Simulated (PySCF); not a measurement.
# One shape, several levels: TiNH2Cl3 (SMILES [NH2][Ti]([Cl])([Cl])[Cl])

Aim: a comparison of 3 runs (HF/def2-SVP, B3LYP/6-31G*, B2PLYP/def2-TZVP) of TiNH2Cl3. Input form: a Python script.

Program for the calculation: PySCF 2.14.0.

1 further run of the same task is left out (it didn't finish).

## 1. The structure to begin with

The species is TiNH2Cl3 (7 atoms), meant as a singlet with charge 0. SMILES: `[NH2][Ti]([Cl])([Cl])[Cl]`. Geometry: relaxed at PBE0-D4/def2-TZVP.

Bond lengths: N1–Ti2 1.838 Å, Ti2–Cl3 2.181 Å, Ti2–Cl4 2.192 Å, Ti2–Cl5 2.181 Å, N1–H6 1.012 Å, N1–H7 1.012 Å. Angles: N1–Ti2–Cl3 107.1°, N1–Ti2–Cl4 109.3°, N1–Ti2–Cl5 107.2°, Cl3–Ti2–Cl4 109.6°, Cl3–Ti2–Cl5 114.1°, Cl4–Ti2–Cl5 109.4°, Ti2–N1–H6 124.2°, Ti2–N1–H7 124.2°, H6–N1–H7 111.5°.

## 2. Energy and forces at HF/def2-SVP (run 1)

input.py

```python
from pyscf import gto

mol = gto.M(
    atom='''
N   -0.676400   0.479600   0.813100
Ti   0.416000  -0.273300  -0.459100
Cl   1.922500  -1.442100   0.599700
Cl  -0.771400  -1.594700  -1.742800
Cl   1.232300   1.358700  -1.654500
H   -1.200200   1.334700   0.679200
H   -0.861700   0.068900   1.718900
''',
    verbose=3,
    max_memory=1860,
    basis='def2-svp',
)

hf = mol.RHF()
hf.conv_tol = 1e-10
hf.kernel()
if not hf.converged:
    hf = hf.newton().run(hf.mo_coeff, hf.mo_occ)

e_tot = hf.e_tot
print('Final energy', e_tot)
grad = hf.nuc_grad_method().kernel()
hf.analyze()
```

Run with:

```
$ OMP_NUM_THREADS=1 python input.py
```

What it wrote:

```text
converged SCF energy = -2282.14094212138
[... 25 lines left out ...]
MO #14  energy= -8.03534609264012  occ= 2
[... 18 lines left out ...]
MO #33  energy= -0.524528071966431 occ= 2
[... 18 lines left out ...]
MO #52  energy= 0.332882247302518  occ= 0
[... 18 lines left out ...]
MO #71  energy= 1.02582938400524   occ= 0
[... 18 lines left out ...]
MO #90  energy= 1.5233336787337    occ= 0
[... 18 lines left out ...]
MO #109 energy= 3.67913204577456   occ= 0
[... 8 lines left out ...]
Dipole moment(X, Y, Z, Debye): -1.78678,  1.41969,  2.33137
```

Run time: 13 s. Hardware: 1 thread of Arm Neoverse V2, shared host; peak memory 0.26 GiB.

## 3. Energy and forces at B3LYP/6-31G(d) (spherical functions) (run 2)

calc.py

```python
import pyscf.grad
from pyscf import gto, dft

system = gto.M(
    atom=[
    ('N', (-0.676400, 0.479600, 0.813100)),
    ('Ti', (0.416000, -0.273300, -0.459100)),
    ('Cl', (1.922500, -1.442100, 0.599700)),
    ('Cl', (-0.771400, -1.594700, -1.742800)),
    ('Cl', (1.232300, 1.358700, -1.654500)),
    ('H', (-1.200200, 1.334700, 0.679200)),
    ('H', (-0.861700, 0.068900, 1.718900)),
],
    basis='6-31g*',
    max_memory=1860,
    verbose=4,
    spin=0,
)

mf = dft.RKS(system, xc='b3lyp')
mf.conv_tol = 1e-10
mf.grids.level = 5
mf.kernel()
if not mf.converged:
    mf = mf.newton().run(mf.mo_coeff, mf.mo_occ)

e_tot = mf.e_tot
print('Final energy', e_tot)
grad = mf.Gradients().kernel()
mf.analyze()
```

Run with:

```
$ OMP_NUM_THREADS=1 python calc.py
```

What it wrote:

```text
PySCF version 2.14.0

[... 113 lines left out ...]
MO #6   energy= -16.7430785477988  occ= 2
[... 19 lines left out ...]
MO #26  energy= -0.872521879592302 occ= 2
[... 19 lines left out ...]
MO #46  energy= -0.0763497741917774 occ= 0
[... 19 lines left out ...]
MO #66  energy= 0.572776036285343  occ= 0
[... 19 lines left out ...]
MO #86  energy= 0.983171406270861  occ= 0
[... 19 lines left out ...]
MO #106 energy= 2.4905436350766    occ= 0
[... 116 lines left out ...]
Dipole moment(X, Y, Z, Debye): -1.88415,  1.52526,  2.49471
```

Run time: 71 s. Hardware: 1 thread of Arm Neoverse V2, shared host; peak memory 1.1 GiB.

## 4. A single-point energy at B2PLYP/def2-TZVP (run 3)

geometry.xyz

```xyz
7
Cl3H2NTi
N     -0.676400     0.479600     0.813100
Ti     0.416000    -0.273300    -0.459100
Cl     1.922500    -1.442100     0.599700
Cl    -0.771400    -1.594700    -1.742800
Cl     1.232300     1.358700    -1.654500
H     -1.200200     1.334700     0.679200
H     -0.861700     0.068900     1.718900
```

job.py

```python
from pyscf import gto, dft, mp

mol = gto.M(
    atom='geometry.xyz',
    spin=0,
    max_memory=1860,
    basis='def2-tzvp',
    verbose=4,
)

mf = dft.RKS(mol)
mf.xc = '0.53*HF + 0.47*B88, 0.73*LYP'
mf.conv_tol = 1e-10
mf.grids.level = 5
mf.kernel()
if not mf.converged:
    mf = mf.newton().run(mf.mo_coeff, mf.mo_occ)

pt = mp.MP2(mf, frozen=21).run()
energy = mf.e_tot + 0.27 * pt.e_corr
print('PT2 part  %.8f' % (0.27 * pt.e_corr))
print('E(%s) = %.9f' % ('B2PLYP', energy))
mf.analyze()
```

Run with:

```
$ OMP_NUM_THREADS=1 python job.py
```

What it wrote:

```text
PySCF version 2.14.0

[... 126 lines left out ...]
MO #24  energy= -1.7504121324895   occ= 2
[... 34 lines left out ...]
MO #59  energy= 0.357745058532991  occ= 0
[... 34 lines left out ...]
MO #94  energy= 1.06627871787627   occ= 0
[... 34 lines left out ...]
MO #129 energy= 2.03810037481961   occ= 0
[... 34 lines left out ...]
MO #164 energy= 2.54606010057652   occ= 0
[... 34 lines left out ...]
MO #199 energy= 32.1447714850316   occ= 0
[... 209 lines left out ...]
Dipole moment(X, Y, Z, Debye): -1.63355,  1.35183,  2.20172
```

Run time: 2.3 min. Hardware: 1 thread of Arm Neoverse V2, shared host; peak memory 3.1 GiB.

## 5. The series

```
run                               level  integration grid      task   energy (Eh)  dipole moment (D)  HOMO energy (eV)  LUMO energy (eV)  wall time
  1                         HF/def2-SVP                 –  gradient  -2282.140942               3.26            -11.75              0.79       13 s
  2  B3LYP/6-31G* (spherical functions)                 5  gradient  -2286.190357               3.48             -8.21             -3.50       71 s
  3                    B2PLYP/def2-TZVP                 5    energy  -2285.728516               3.06             -9.69             -1.68    2.3 min
```

## 6. Results

| quantity | value |
| --- | --- |
| run 3: total energy | -2285.72852 Eh |
| run 3: dipole moment (SCF part) | 3.06 D |
| run 3: HOMO energy (SCF part's orbitals) | -9.69 eV |
| run 3: LUMO energy (SCF part's orbitals) | -1.68 eV |
| run 3: HOMO–LUMO gap (SCF part's orbitals) | 8.01 eV |

**Reading.** The dipole moment (its size) runs from 3.06 D (B2PLYP/def2-TZVP) to 3.48 D (B3LYP/6-31G*). The two ends differ in method and basis. A double hybrid's value is that of its SCF part. The HOMO–LUMO gap runs from 4.71 eV (B3LYP/6-31G*) to 12.55 eV (HF/def2-SVP). Totals of different functionals can't be ranked against each other. All runs together took 3.7 min, the longest 2.3 min.
